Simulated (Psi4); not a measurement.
# C2H7NSi (SMILES C=C[SiH2]N): HF/6-31+G(d,p) (spherical functions, sweep point 5)

What is the energy change on altering one bond length of C2H7NSi at HF/6-31+G** (spherical functions, sweep point 5)? 

The calculation is run with Psi4 1.11.

## Step 1: The structure to begin with

The species is C2H7NSi (11 atoms), meant as a singlet with charge 0. As SMILES, `C=C[SiH2]N`. Geometry: relaxed at PBE0-D4/def2-TZVP. This is one conformer, not always the lowest.

Bond lengths: C1–C2 1.330 Å, C2–Si3 1.865 Å, Si3–N4 1.715 Å, C1–H5 1.087 Å, C1–H6 1.087 Å, C2–H7 1.091 Å, Si3–H8 1.488 Å, Si3–H9 1.488 Å, N4–H10 1.006 Å, N4–H11 1.006 Å. Some angles: C1–C2–Si3 123.1°, C2–Si3–N4 114.9°, C1–C2–H7 118.1°, Si3–C2–H7 118.8°, C2–C1–H5 122.6°, C2–C1–H6 121.2°, C2–Si3–H8 108.4°, C2–Si3–H9 108.4°, N4–Si3–H8 107.9°, N4–Si3–H9 108.0°.

## Step 2: A single-point energy at HF/6-31+G(d,p) (spherical functions, sweep point 5)

job.inp

```
memory 1.6 GB

molecule geom {
  0 1
  C     -0.676100     1.337000    -0.945000
  C      0.089300     1.208600     0.135100
  Si     0.596500    -0.444500     0.832600
  N      0.002900    -1.803700    -0.028600
  H     -0.967100     2.304600    -1.344700
  H     -1.046800     0.465600    -1.479100
  H      0.433000     2.116700     0.631600
  H      0.099500    -0.536600     2.232600
  H      2.083200    -0.516700     0.836000
  H      0.404900    -2.086000    -0.906300
  H     -0.953800    -2.102100     0.056300
  symmetry c1
}

set globals {
  basis 6-31+G**
  puream true
  scf_type pk
}

e, wfn = energy('scf', return_wfn=True)
```

On the command line:

```console
$ psi4 -n 1 job.inp job.out
```

job.out:

```text
[...]
  Running in c1 symmetry.
[...]
  Nuclear repulsion =  159.293227869650366
[...]
  Multiplicity = 1
[...]
  Nalpha       = 20
  Nbeta        = 20
[...]
    Number of basis functions: 111
[...]
   @RHF iter   1:  -423.03087059859627   -8.38384e-01   4.87130e-03 ADIIS/DIIS
[...]
   @RHF iter   8:  -423.19606637750593   -1.93257e-08   4.88989e-07 DIIS
[...]
    Orbital Energies [Eh]
    ---------------------
    Doubly Occupied:
       1A    -68.767186     2A    -15.543888     3A    -11.240812
       4A    -11.218150     5A     -6.124601     6A     -4.231080
       7A     -4.230786     8A     -4.229958     9A     -1.138546
      10A     -1.033946    11A     -0.793212    12A     -0.703552
      13A     -0.661907    14A     -0.626351    15A     -0.578681
      16A     -0.526685    17A     -0.476447    18A     -0.465315
      19A     -0.396870    20A     -0.372940
[...]
  @RHF Final Energy:  -423.19606637750593
   => Energetics <=
    Nuclear Repulsion Energy =            159.2932278696503658
    One-Electron Energy =                -898.2567815992891838
    Two-Electron Energy =                 315.7674873521328323
    Total Energy =                       -423.1960663775059288
[...]
 Multipole Moments:
 ------------------------------------------------------------------------------------
     Multipole            Electronic (a.u.)      Nuclear  (a.u.)        Total (a.u.)
 ------------------------------------------------------------------------------------
 L = 1.  Multiply by 2.5417464519 to convert [e a0] to [Debye]
 Dipole X            :          0.4718068           -0.8151362           -0.3433294
 Dipole Y            :         -0.3241731            0.3393272            0.0151542
 Dipole Z            :          0.6611795           -1.1465533           -0.4853738
 Magnitude           :                                                    0.5947205
[...]
```

Run time: 4.2 s. Hardware: 1 thread of Intel Xeon 6975P-C (Granite Rapids), shared host; peak memory 0.48 GiB.

## Step 3: The distorted shape at the same level

input.inp

```
memory 1600 MB

molecule {
  0 1
  C     -0.484756     1.396681    -0.961980
  C      0.280644     1.268281     0.118120
  Si     0.787844    -0.384819     0.815620
  N      0.194244    -1.744019    -0.045580
  H     -0.775756     2.364281    -1.361680
  H     -0.855456     0.525281    -1.496080
  H      0.624344     2.176381     0.614620
  H      0.290844    -0.476919     2.215620
  H      2.274544    -0.457019     0.819020
  H      0.596244    -2.026319    -0.923280
  H     -0.953800    -2.102100     0.056300
  units angstrom
  symmetry c1
}

set {
  basis    6-31+G**
  puream   true
  scf_type pk
}

energy("scf")
```

On the command line:

```console
$ psi4 -n 1 input.inp input.out
```

input.out:

```text
[...]
  Running in c1 symmetry.
[...]
  Nuclear repulsion =  158.382919191674944
[...]
  Multiplicity = 1
[...]
  Nalpha       = 20
  Nbeta        = 20
[...]
    Number of basis functions: 111
[...]
   @RHF iter   1:  -422.99652165003283   -9.35664e-01   4.87326e-03 ADIIS/DIIS
[...]
   @RHF iter   8:  -423.16809693628272   -8.78007e-08   9.54639e-07 DIIS
[...]
    Orbital Energies [Eh]
    ---------------------
    Doubly Occupied:
       1A    -68.767461     2A    -15.560891     3A    -11.240141
       4A    -11.217503     5A     -6.124680     6A     -4.231173
       7A     -4.230844     8A     -4.230037     9A     -1.112523
      10A     -1.032759    11A     -0.791852    12A     -0.699343
      13A     -0.627907    14A     -0.619293    15A     -0.572682
      16A     -0.521965    17A     -0.473698    18A     -0.464138
      19A     -0.394746    20A     -0.372346
[...]
  @RHF Final Energy:  -423.16809693628272
   => Energetics <=
    Nuclear Repulsion Energy =            158.3829191916749437
    One-Electron Energy =                -896.5301049393018502
    Two-Electron Energy =                 314.9790888113442406
    Total Energy =                       -423.1680969362827227
[...]
 Multipole Moments:
 ------------------------------------------------------------------------------------
     Multipole            Electronic (a.u.)      Nuclear  (a.u.)        Total (a.u.)
 ------------------------------------------------------------------------------------
 L = 1.  Multiply by 2.5417464519 to convert [e a0] to [Debye]
 Dipole X            :          0.5961637           -0.9771384           -0.3809747
 Dipole Y            :         -0.2883707            0.2887981            0.0004274
 Dipole Z            :          0.6527832           -1.1321771           -0.4793939
 Magnitude           :                                                    0.6123401
[...]
```

Wall time 4.2 s (1 thread of Intel Xeon 6975P-C (Granite Rapids), shared host); peak memory 0.48 GiB.

## Step 4: What came out

At HF/6-31+G** (spherical functions, sweep point 5):

| quantity | value |
| --- | --- |
| first shape: total energy | -423.19607 Eh |
| first shape: dipole moment | 1.51 D |
| first shape: HOMO energy | -10.15 eV |
| first shape: LUMO energy | 1.61 eV |
| first shape: HOMO–LUMO gap | 11.76 eV |
| distorted shape: total energy | -423.16810 Eh |
| distorted shape: dipole moment | 1.56 D |
| distorted shape: HOMO energy | -10.13 eV |
| distorted shape: LUMO energy | 1.57 eV |
| distorted shape: HOMO–LUMO gap | 11.70 eV |
| energy change with the N4–H11 bond stretched from 1.006 to 1.207 Å | 0.761 eV |

With the N4–H11 bond stretched from 1.006 to 1.207 Å the energy rises by 0.76 eV (73.4 kJ/mol). The first shape isn't relaxed at this level, so the change isn't measured from a minimum.
